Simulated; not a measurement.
# Sr3Bi: from a guess to a relaxed structure, part 2 of 2

The task: take a trial cell of Sr3Bi to zero force and stress.

DFT PBE, scalar-relativistic, plane waves, PAW. Earlier steps stand in the parts before.

## 4. Full relaxation

The end of the coarse run is made exact in the group found at a tolerance of 0.06 Å and reduced to its primitive cell.

File input.yaml:

```yaml
crystal:
  lattice:
    - [3.8767407895, 2.2382373384, 4.1629113174]
    - [-3.8767407895, 2.2382373384, 4.1629113174]
    - [0.0, -4.4764746768, 4.1629113174]
  atoms:
    - { symbol: Sr, position: [0.5, 0.1816196343, 0.8183803657] }
    - { symbol: Sr, position: [0.8183803657, 0.5, 0.1816196343] }
    - { symbol: Sr, position: [0.1816196343, 0.8183803657, 0.5] }
    - { symbol: Bi, position: [0.0, 0.0, 0.0] }
basis:
  ecutwfc: 420
kpoints:
  mp_grid: { grid: [12, 12, 12] }
hamiltonian:
  xc: pbe
scf:
  occupations: { method: gaussian, width: 0.1 }
output:
  forces: true
  stress: true
  eigenvalues: true
relax:
  adjacent_minimum: "off"
  f_tol: 0.01
  max_steps: 80
  cell: { stress_tol: 0.05 }
```

Launch:

```
> dft run input.yaml --threads 1 --pin off --max-ram 2560MiB --backend cpu --events-out ev --progress --plain --runs-dir out
```

The program printed (excerpt; [...] marks lines left out):

```text
Warning: RAYON_NUM_THREADS=1 ignored (pool sized by the plan → 1); use --threads N
[...]
Pseudopotentials: kind: paw
Pseudopotential: Sr, paw, valence charge 10, recommended cutoff 420 eV (normal), Sr.paw
Pseudopotential: Bi, paw, valence charge 15, recommended cutoff 420 eV (normal), Bi.paw
Functional definition: PBE
[...]
Crystal: 4 atoms, lattice volume = 216.731 Å³
Basis set: ecut = 420 eV, 4201 PW (Γ), exchange–correlation on 90×90×90 points (8 copies of the dense FFT grid, shifted against one another)
Bands: 27, of which v1, the nominal top of the filled ones, is band 23 counted from 1 (22 counted from 0)
Symmetry: 6 space group operations
Space group: R32 (ITA 155), of the structure as read, at distance tolerance 6.0e-5 Å
k-points: 189 of 1728 (time reversal used)
[...]
       -0.039457       0.000000       0.000000
        0.000000      -0.039457       0.000000
        0.000000      -0.000000      -0.048437
  P = ⅓ Tr σ = -0.0425 GPa (-0.425 kbar)
--- Band table (eV; the first three rows and the last of 189) ---
[... band rows left out ...]
[...]
--- Relaxed structure (2 steps of the walk, 2 accepted, 1 SCFs on fresh bases) ---
  F+E_penalty+E_count = -23030.45134234 eV   max|allowed force component| = 4.762e-3 eV/Å   (the final SCF, on the basis selected at the relaxed cell)
  cell:  # Å, volume = 216.2887 Å³
    - [3.8728781964421457, 2.2360072692545048, 4.162703572656208]
    - [-3.8728781964421457, 2.2360072692545048, 4.162703572656208]
    - [-9.568523373011793e-35, -4.47201453850901, 4.162703572656208]
  atoms:
    - { symbol: Sr, position: [0.5000000000000001, 0.18009795751286006, 0.8199020424871402] }
    - { symbol: Sr, position: [0.8199020424871402, 0.5000000000000001, 0.1800979575128599] }
    - { symbol: Sr, position: [0.18009795751286006, 0.81990204248714, 0.5000000000000001] }
    - { symbol: Bi, position: [3.229333350505949e-20, 3.229333350505949e-20, -6.458666701011898e-20] }
```

It took 4.9 min on 1 thread of Arm Neoverse V1, shared host; peak memory 1 GiB.

Relaxation path:

| step | energy from step 1 (eV/cell) | largest force component (eV/Å) | pressure (GPa) | volume (Å³) |
| --- | --- | --- | --- | --- |
| 1 | 0.0000 | 0.0332 | -0.10 | 216.73 |
| 2 | -0.0009 | 0.0048 | -0.04 | 216.29 |
| 3 | -0.0009 | 0.0048 | -0.04 | 216.29 |

Step 1 is the start. Step 3 repeats the geometry before it on a plane-wave basis chosen anew for that cell, so its energy need not be comparable with the rows above.

Lengths and angles in the start's conventional setting:

|  | before | after | change |
| --- | --- | --- | --- |
| a (Å) | 7.753 | 7.746 | -0.1 % |
| b (Å) | 7.753 | 7.746 | -0.1 % |
| c (Å) | 12.489 | 12.488 | 0.0 % |
| volume (Å³/atom) | 54.18 | 54.07 | -0.2 % |
| shortest distance (Å) | 3.365 | 3.358 | -0.2 % |
| space group (0.01 Å) | R32 | R32 | same |

The run keeps the 6 symmetry operations of the start, so it could not have lowered the symmetry.

## 5. Variant: mp_grid.grid [15, 15, 15]

File input.yaml:

```yaml
crystal:
  lattice:
    - [3.8728781964, 2.2360072693, 4.1627035727]
    - [-3.8728781964, 2.2360072693, 4.1627035727]
    - [0.0, -4.4720145385, 4.1627035727]
  atoms:
    - { symbol: Sr, position: [0.5, 0.1800979575, 0.8199020425] }
    - { symbol: Sr, position: [0.8199020425, 0.5, 0.1800979575] }
    - { symbol: Sr, position: [0.1800979575, 0.8199020425, 0.5] }
    - { symbol: Bi, position: [0.0, 0.0, 0.0] }
basis:
  ecutwfc: 420
kpoints:
  mp_grid: { grid: [15, 15, 15] }
hamiltonian:
  xc: pbe
scf:
  occupations: { method: gaussian, width: 0.1 }
output:
  forces: true
  eigenvalues: true
  stress: true
```

Launch:

```
> dft run input.yaml --threads 1 --pin off --max-ram 2560MiB --backend cpu --events-out ev --progress --plain --runs-dir out
```

The program printed (excerpt; [...] marks lines left out):

```text
Warning: RAYON_NUM_THREADS=1 ignored (pool sized by the plan → 1); use --threads N
[...]
[... 4 set-up lines as earlier in the session ...]
[...]
Crystal: 4 atoms, lattice volume = 216.289 Å³
Basis set: ecut = 420 eV, 4201 PW (Γ), exchange–correlation on 90×90×90 points (8 copies of the dense FFT grid, shifted against one another)
Bands: 27, of which v1, the nominal top of the filled ones, is band 23 counted from 1 (22 counted from 0)
[... 2 set-up lines as earlier in the session ...]
k-points: 344 of 3375 (time reversal used)
[...]
SCF iter   1: F=—  HF=-23030.450949 eV  |F-HF|=—  |Δ(HF+E_count)|=         —  Δρ=2.05e-3  dr2=2.19e-2  ethr=1.77e-3  ⟨swp⟩=9.3  Hψ=49845  notcnv=0
[...]
SCF iter   8: F=-23030.451556 eV  HF=-23030.451556 eV  |F-HF|=3.28e-9  |Δ(HF+E_count)|=   3.84e-8  Δρ=1.77e-6  dr2=9.14e-9  ethr=2.22e-10  ⟨swp⟩=8.2  Hψ=48500  notcnv=0
[...]
SCF converged after 8 iterations
Free energy (F): -23030.451556 eV
[...]
E sigma→0 (E₀):  -23030.438489 eV
Entropy (-TS):   -0.026133 eV (-6.533 meV/atom)
Fermi energy:    5.266365 eV
[...]
--- Forces (eV/Å), atoms counted from 1 ---
  atom   1  Sr     0.00241249    -0.00417856     0.00000000
  atom   2  Sr     0.00241249     0.00417856    -0.00000000
  atom   3  Sr    -0.00482499     0.00000000    -0.00000000
  atom   4  Bi     0.00000000     0.00000000    -0.00000000
[...]
--- Stress (GPa, compression-positive) ---
       -0.039090       0.000000       0.000000
        0.000000      -0.039090      -0.000000
        0.000000      -0.000000      -0.048054
  P = ⅓ Tr σ = -0.0421 GPa (-0.421 kbar)
--- Band table (eV; the first three rows and the last of 344) ---
[... band rows left out ...]
[...]
```

It took 2.5 min on 1 thread of Arm Neoverse V1, shared host; peak memory 1.5 GiB.

| run | ending | energy change | pressure (GPa) | gap (eV) | force (eV/Å) | cycles | time |
| --- | --- | --- | --- | --- | --- | --- | --- |
| step 4 | converged | 0 | 0.0 | 0.00 | 0.00 | - | 4.9 min |
| variant | converged | -0.1 meV/atom | 0.0 | 0.00 | 0.00 | 8 | 2.5 min |

Changing the k-point mesh leaves the energy as it was (-0.1 meV/atom).

## 6. Summary of results

The summary covers parts 1 to 2. Changes of volume or cell count from the first structure of part 1.

| quantity | value |
| --- | --- |
| symmetry at the end (tolerance 0.05 Å) | space group R32 (No. 155) |
| conventional cell | a = 7.746 Å, b = 7.746 Å, c = 12.488 Å, α = 90.00°, β = 90.00°, γ = 120.00° |
| volume | 54.07 Å³/atom |
| energy over the elements | -0.31 eV/atom |
| gap on the mesh | none (metal) |

**Reading.** The space group R32 (No. 155) is kept, and the volume per atom grows by 44.8 % from the first guess. It lies below the elements, which doesn't yet make it stable: competing phases were not computed in this session. No finished test with a distortion of lower symmetry is shown, so the end may be a saddle point. Spin-orbit coupling is left out for Bi.
